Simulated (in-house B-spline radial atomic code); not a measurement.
# Ts³⁷⁺: excited configurations

Wanted: excitation energies of Ts³⁷⁺ as differences of total energies (ΔSCF).

The numbers are computed with in-house B-spline radial atomic code version 1 (Dirac-Hartree-Fock, average of configuration, Fermi nucleus, basis-set limit), except any that are marked as measured or tabulated.

## (1) The atom as given

- element: tennessine (Z = 117)
- charge: +37
- electrons: 80
- configuration: [Xe] 4f14 5d10 5f1 6s1
- Hamiltonian: Dirac-Coulomb
- nucleus: Fermi, rms radius 6.129 fm

Outer shells as boxes (Hund's rule):

[Xe] 4f14 5d10 5f1 6s1
```
[Xe] core
4f [↑↓][↑↓][↑↓][↑↓][↑↓][↑↓][↑↓]
5d [↑↓][↑↓][↑↓][↑↓][↑↓]
5f [↑ ][  ][  ][  ][  ][  ][  ]
6s [↑ ]
```

The boxes draw the filling by Hund's rule, which heavy ions in jj coupling don't follow; these runs average over all states of the configuration.

The configuration is taken from the isoelectronic series, and need not be the lowest at this charge.

Settings, as recorded:

```ini
Z = 117
electrons = 80.0
configuration = [Xe] 4f14 5d10 5f1 6s1
hamiltonian = dirac
method = hf
spin_polarised = False
nucleus = fermi
rms_radius = 6.128898200322215
mass_number = 294
atomic_mass = 294.21084
speed_of_light = 137.035999084
```

This reference run was done before. Its total energy is -52861.918338 hartree, and its levels are (the highest eight at most):

```
orbital  occupation  energy (eV)  <r> (bohr)
  5s1/2           2     -2109.32      0.4059
  5p1/2           2     -1980.05      0.4084
  5p3/2           4     -1653.34      0.4791
  5d3/2           4     -1453.61      0.4897
  5d5/2           6     -1404.65      0.5079
  5f5/2    0.428571     -1175.80      0.5228
  5f7/2    0.571429     -1163.05      0.5307
  6s1/2           1     -1136.40      0.6965
```

## (2) Configuration [Xe] 4f13 5d10 5f1 6s1 10d1

Settings: those of step 1 with these lines changed.

```diff
@@ -2,3 +2,3 @@
 electrons = 80.0
-configuration = [Xe] 4f14 5d10 5f1 6s1
+configuration = [Xe] 4f13 5d10 5f1 6s1 10d1
 hamiltonian = dirac
```

The program writes no log. Results of the run, from its result record (rounded, main fields):

```text
{
  "status": "converged",
  "iterations": 9,
  "energy [hartree]": {"total": -52782.9232674, "kinetic": 79912.400185, "nuclear": -146673.213819, "coulomb": 14657.0419466, "exact_exchange": -679.151579821},
  "breit [hartree]": {"gaunt": 105.6238, "retardation": -10.46444, "frequency_dependence": -3.088559},
  "qed [hartree]": {"uehling": -43.6702, "wichmann_kroll": 2.81284},
  "recoil [hartree]": 0.04414727,
  "orbitals [hartree, bohr; first row names the columns]": [
    ["name", "occ", "eps", "<r>"],
    ["1s1/2", 2.0, -8034.1901, 0.0089872],
    ["2s1/2", 2.0, -1715.9824, 0.036797],
    ["2p1/2", 2.0, -1678.0758, 0.028066],
    ["2p3/2", 4.0, -1162.4776, 0.042395],
    ["3s1/2", 2.0, -503.10074, 0.098304],
    ["3p1/2", 2.0, -483.66308, 0.09035],
    ["3p3/2", 4.0, -356.96201, 0.1157],
    ["3d3/2", 4.0, -325.84088, 0.098462],
    ["3d5/2", 6.0, -305.63488, 0.10514],
    ["4s1/2", 2.0, -180.70347, 0.21008],
    ["4p1/2", 2.0, -170.89354, 0.20497],
    ["4p3/2", 4.0, -133.30615, 0.24875],
    ["4d3/2", 4.0, -117.91018, 0.23915],
    ["4d5/2", 6.0, -112.07849, 0.25029],
    ["5s1/2", 2.0, -79.398744, 0.40324],
    ["5p1/2", 2.0, -74.637304, 0.40548],
    ["5p3/2", 4.0, -62.394854, 0.47502],
    ["4f5/2", 5.5714, -92.239184, 0.22859],
    ["4f7/2", 7.4286, -90.4968, 0.23369],
    ["5d3/2", 4.0, -55.025712, 0.48458],
    ["5d5/2", 6.0, -53.178192, 0.50244],
    ["5f5/2", 0.42857, -44.740551, 0.51482],
    ["5f7/2", 0.57143, -44.252699, 0.52257],
    ["6s1/2", 1.0, -42.902745, 0.68918],
    ["10d3/2", 0.4, -9.2635767, 3.0106],
    ["10d5/2", 0.6, -9.1458788, 3.0501]
  ],
  "sum_r [bohr^k]": {"-1": 1255.047, "1": 22.18832, "2": 17.81791},
  "energy_minus_base [hartree]": 78.9950707
}
```

It took 1.6 s on 1 thread, shared host.

energy_minus_base is the energy less that of the reference run.

## (3) [Xe] 4f14 5d9 5f1 6s1 6p1

Settings: those of step 2 with these lines changed.

```diff
@@ -2,3 +2,3 @@
 electrons = 80.0
-configuration = [Xe] 4f13 5d10 5f1 6s1 10d1
+configuration = [Xe] 4f14 5d9 5f1 6s1 6p1
 hamiltonian = dirac
```

Results of the run:

```text
{
  "status": "converged",
  "iterations": 9,
  "energy [hartree]": {"total": -52846.226121, "kinetic": 79974.149511, "nuclear": -146958.952507, "coulomb": 14821.8040255, "exact_exchange": -683.227150947},
  "breit [hartree]": {"gaunt": 105.6664, "retardation": -10.46662, "frequency_dependence": -3.088666},
  "qed [hartree]": {"uehling": -43.66836, "wichmann_kroll": 2.812785},
  "recoil [hartree]": 0.04412189,
  "orbitals [hartree, bohr; first row names the columns]": [
    ["name", "occ", "eps", "<r>"],
    ["1s1/2", 2.0, -8031.744, 0.0089872],
    ["2s1/2", 2.0, -1713.4942, 0.036796],
    ["2p1/2", 2.0, -1675.6106, 0.028065],
    ["2p3/2", 4.0, -1159.971, 0.042392],
    ["3s1/2", 2.0, -500.49953, 0.098312],
    ["3p1/2", 2.0, -481.07379, 0.090355],
    ["3p3/2", 4.0, -354.39786, 0.11573],
    ["3d3/2", 4.0, -323.26928, 0.098498],
    ["3d5/2", 6.0, -303.06377, 0.10519],
    ["4s1/2", 2.0, -178.49764, 0.21048],
    ["4p1/2", 2.0, -168.67843, 0.2054],
    ["4p3/2", 4.0, -131.31314, 0.24948],
    ["4d3/2", 4.0, -115.8869, 0.24033],
    ["4d5/2", 6.0, -110.10478, 0.25162],
    ["5s1/2", 2.0, -77.944054, 0.40504],
    ["5p1/2", 2.0, -73.17177, 0.40746],
    ["5p3/2", 4.0, -61.091461, 0.47794],
    ["4f5/2", 6.0, -90.069743, 0.22993],
    ["4f7/2", 8.0, -88.347505, 0.23511],
    ["5d3/2", 3.6, -53.79492, 0.48812],
    ["5d5/2", 5.4, -51.981111, 0.50604],
    ["5f5/2", 0.42857, -43.530353, 0.52052],
    ["5f7/2", 0.57143, -43.053856, 0.52827],
    ["6s1/2", 1.0, -42.065144, 0.6948],
    ["6p1/2", 0.33333, -39.83515, 0.70943],
    ["6p3/2", 0.66667, -34.99729, 0.80806]
  ],
  "sum_r [bohr^k]": {"-1": 1257.489, "1": 19.76541, "2": 8.100236},
  "energy_minus_base [hartree]": 15.6922172
}
```

It took 1.4 s on 1 thread, shared host.

## (4) Configuration [Xe] 4f13 5d10 5f1 6s1 8f1

Settings: those of step 3 with these lines changed.

```diff
@@ -2,3 +2,3 @@
 electrons = 80.0
-configuration = [Xe] 4f14 5d9 5f1 6s1 6p1
+configuration = [Xe] 4f13 5d10 5f1 6s1 8f1
 hamiltonian = dirac
```

Results of the run:

```text
{
  "status": "converged",
  "iterations": 13,
  "energy [hartree]": {"total": -52787.5992633, "kinetic": 79916.7698411, "nuclear": -146700.955276, "coulomb": 14675.7790083, "exact_exchange": -679.192836842},
  "breit [hartree]": {"gaunt": 105.6222, "retardation": -10.46434, "frequency_dependence": -3.088438},
  "qed [hartree]": {"uehling": -43.67006, "wichmann_kroll": 2.812831},
  "recoil [hartree]": 0.04414988,
  "orbitals [hartree, bohr; first row names the columns]": [
    ["name", "occ", "eps", "<r>"],
    ["1s1/2", 2.0, -8033.9519, 0.0089872],
    ["2s1/2", 2.0, -1715.7392, 0.036797],
    ["2p1/2", 2.0, -1677.8343, 0.028066],
    ["2p3/2", 4.0, -1162.2332, 0.042395],
    ["3s1/2", 2.0, -502.85094, 0.098304],
    ["3p1/2", 2.0, -483.41374, 0.09035],
    ["3p3/2", 4.0, -356.71327, 0.1157],
    ["3d3/2", 4.0, -325.59198, 0.098463],
    ["3d5/2", 6.0, -305.38587, 0.10514],
    ["4s1/2", 2.0, -180.46179, 0.21009],
    ["4p1/2", 2.0, -170.65146, 0.20498],
    ["4p3/2", 4.0, -133.06841, 0.24876],
    ["4d3/2", 4.0, -117.67137, 0.23917],
    ["4d5/2", 6.0, -111.84063, 0.25031],
    ["5s1/2", 2.0, -79.173143, 0.4033],
    ["5p1/2", 2.0, -74.412008, 0.40554],
    ["5p3/2", 4.0, -62.175057, 0.47513],
    ["4f5/2", 5.5714, -91.999526, 0.22862],
    ["4f7/2", 7.4286, -90.257599, 0.23372],
    ["5d3/2", 4.0, -54.806675, 0.48472],
    ["5d5/2", 6.0, -52.960439, 0.5026],
    ["5f5/2", 0.42857, -44.355061, 0.51682],
    ["5f7/2", 0.57143, -43.861679, 0.52478],
    ["6s1/2", 1.0, -42.70021, 0.68948],
    ["8f5/2", 0.42857, -14.089005, 1.9007],
    ["8f7/2", 0.57143, -14.016617, 1.912]
  ],
  "sum_r [bohr^k]": {"-1": 1255.284, "1": 21.06644, "2": 11.64822},
  "energy_minus_base [hartree]": 74.3190749
}
```

It took 1.9 s on 1 thread, shared host.

## (5) [Xe] 4f14 5d10 6s1 7d1

Settings: those of step 4 with these lines changed.

```diff
@@ -2,3 +2,3 @@
 electrons = 80.0
-configuration = [Xe] 4f13 5d10 5f1 6s1 8f1
+configuration = [Xe] 4f14 5d10 6s1 7d1
 hamiltonian = dirac
```

Results of the run:

```text
{
  "status": "converged",
  "iterations": 9,
  "energy [hartree]": {"total": -52840.1671617, "kinetic": 79962.5976207, "nuclear": -146909.184499, "coulomb": 14791.2750255, "exact_exchange": -684.855308724},
  "breit [hartree]": {"gaunt": 105.6657, "retardation": -10.46702, "frequency_dependence": -3.086526},
  "qed [hartree]": {"uehling": -43.66445, "wichmann_kroll": 2.812472},
  "recoil [hartree]": 0.04415194,
  "orbitals [hartree, bohr; first row names the columns]": [
    ["name", "occ", "eps", "<r>"],
    ["1s1/2", 2.0, -8032.1288, 0.0089871],
    ["2s1/2", 2.0, -1713.8501, 0.036796],
    ["2p1/2", 2.0, -1675.9626, 0.028066],
    ["2p3/2", 4.0, -1160.333, 0.042394],
    ["3s1/2", 2.0, -500.92848, 0.098315],
    ["3p1/2", 2.0, -481.49286, 0.09036],
    ["3p3/2", 4.0, -354.82944, 0.11574],
    ["3d3/2", 4.0, -323.69549, 0.098497],
    ["3d5/2", 6.0, -303.49509, 0.10519],
    ["4s1/2", 2.0, -178.92809, 0.21046],
    ["4p1/2", 2.0, -169.11055, 0.20538],
    ["4p3/2", 4.0, -131.73027, 0.24946],
    ["4d3/2", 4.0, -116.32111, 0.23999],
    ["4d5/2", 6.0, -110.53688, 0.25123],
    ["5s1/2", 2.0, -78.360942, 0.40507],
    ["5p1/2", 2.0, -73.60122, 0.40749],
    ["5p3/2", 4.0, -61.515617, 0.47757],
    ["4f5/2", 6.0, -90.493239, 0.22989],
    ["4f7/2", 8.0, -88.770139, 0.23507],
    ["5d3/2", 4.0, -54.145612, 0.48775],
    ["5d5/2", 6.0, -52.328441, 0.50574],
    ["6s1/2", 1.0, -42.302381, 0.69246],
    ["7d3/2", 0.4, -21.40329, 1.2722],
    ["7d5/2", 0.6, -20.985547, 1.2985]
  ],
  "sum_r [bohr^k]": {"-1": 1257.064, "1": 20.2407, "2": 9.234621},
  "energy_minus_base [hartree]": 21.7511764
}
```

It took 1.2 s on 1 thread, shared host.

Radial density 4πr²n(r) and radial functions P(r) = rR(r):

```
r (bohr)      4πr²n    6s1/2    7d5/2
 0.00120      116.3   0.2506   0.0001
 0.00186      160.7   0.2787   0.0002
 0.00286      202.2   0.2826   0.0006
 0.00442      225.4   0.2394   0.0019
 0.00681      215.5   0.1223   0.0060
  0.0105      187.4  -0.0796   0.0180
  0.0162      193.6  -0.3090   0.0504
  0.0250      235.7  -0.3816   0.1249
  0.0386      218.5  -0.0670   0.2538
  0.0595      211.2   0.4644   0.3618
  0.0918      238.3   0.3207   0.2085
   0.142      166.7  -0.6227  -0.3008
   0.219      184.9  -0.1829  -0.3665
   0.337      82.56   1.0016   0.4842
   0.520      52.01  -0.6307   0.1134
   0.802      7.809  -1.4038  -0.7380
    1.24      1.151  -0.2563   1.0064
    1.91     0.2591  -0.0042   0.5270
    2.95  0.0001440   0.0000   0.0129
    4.54  1.882e-09   0.0000   0.0000
```

Clear maxima of the radial density (full grid of the record): 0.0044, 0.031, 0.074, 0.22 bohr.

## (6) Configuration [Xe] 4f14 5d9 5f1 6s1 9s1

Settings: those of step 5 with these lines changed.

```diff
@@ -2,3 +2,3 @@
 electrons = 80.0
-configuration = [Xe] 4f14 5d10 6s1 7d1
+configuration = [Xe] 4f14 5d9 5f1 6s1 9s1
 hamiltonian = dirac
```

Results of the run:

```text
{
  "status": "converged",
  "iterations": 11,
  "energy [hartree]": {"total": -52823.5305364, "kinetic": 79947.7111678, "nuclear": -146845.90071, "coulomb": 14757.2336016, "exact_exchange": -682.574595682},
  "breit [hartree]": {"gaunt": 105.6205, "retardation": -10.45986, "frequency_dependence": -3.085637},
  "qed [hartree]": {"uehling": -43.67131, "wichmann_kroll": 2.812871},
  "recoil [hartree]": 0.04413559,
  "orbitals [hartree, bohr; first row names the columns]": [
    ["name", "occ", "eps", "<r>"],
    ["1s1/2", 2.0, -8032.7134, 0.0089872],
    ["2s1/2", 2.0, -1714.4098, 0.036795],
    ["2p1/2", 2.0, -1676.5323, 0.028065],
    ["2p3/2", 4.0, -1160.8745, 0.042392],
    ["3s1/2", 2.0, -501.36534, 0.098308],
    ["3p1/2", 2.0, -481.93906, 0.090353],
    ["3p3/2", 4.0, -355.25191, 0.11573],
    ["3d3/2", 4.0, -324.13423, 0.098491],
    ["3d5/2", 6.0, -303.92542, 0.10518],
    ["4s1/2", 2.0, -179.3159, 0.21045],
    ["4p1/2", 2.0, -169.49414, 0.20537],
    ["4p3/2", 4.0, -132.1139, 0.24943],
    ["4d3/2", 4.0, -116.69589, 0.24026],
    ["4d5/2", 6.0, -110.9101, 0.25154],
    ["5s1/2", 2.0, -78.681697, 0.4048],
    ["5p1/2", 2.0, -73.90321, 0.4072],
    ["5p3/2", 4.0, -61.795065, 0.47728],
    ["4f5/2", 6.0, -90.883178, 0.22983],
    ["4f7/2", 8.0, -89.159444, 0.235],
    ["5d3/2", 3.6, -54.499476, 0.48708],
    ["5d5/2", 5.4, -52.680826, 0.50496],
    ["5f5/2", 0.42857, -44.224448, 0.51886],
    ["5f7/2", 0.57143, -43.746814, 0.52658],
    ["6s1/2", 1.0, -42.462286, 0.69164],
    ["9s1/2", 1.0, -14.02379, 2.0598]
  ],
  "sum_r [bohr^k]": {"-1": 1256.523, "1": 21.02929, "2": 12.11863},
  "energy_minus_base [hartree]": 38.3878018
}
```

Wall time 1.5 s (1 thread, shared host).

## (7) Energies above the reference

| net move | configuration | energy above the reference (eV) | largest <r> (bohr) |
| --- | --- | --- | --- |
| 5d → 6p | [Xe] 4f14 5d9 5f1 6s1 6p1 | 427.01 | 0.808 |
| 5f → 7d | [Xe] 4f14 5d10 6s1 7d1 | 591.88 | 1.30 |
| 5d → 9s | [Xe] 4f14 5d9 5f1 6s1 9s1 | 1044.59 | 2.06 |
| 4f → 8f | [Xe] 4f13 5d10 5f1 6s1 8f1 | 2022.33 | 1.91 |
| 4f → 10d | [Xe] 4f13 5d10 5f1 6s1 10d1 | 2149.57 | 3.05 |

Quantum defects of the promoted electron, δ = n − ζ/√(−2ε) with ζ = 38 and ε its orbital energy in hartree:

| promotion | δ |
| --- | --- |
| 5f → 7d | 1.158 |
| 5d → 9s | 1.825 |
| 4f → 8f | 0.831 |
| 4f → 10d | 1.138 |

The lowest of them is 5d → 6p at 427.01 eV and the highest 4f → 10d at 2149.57 eV. 2 of them lie more than 2 % above the ionisation threshold that Koopmans' theorem gives (1136.40 eV), where such states can decay by emitting an electron. Two partly filled shells share a symmetry and can mix in the average, which may lower the energy, for: 5d → 9s; 4f → 8f; 4f → 10d. These are averages over configurations, without correlation, not spectroscopic levels.
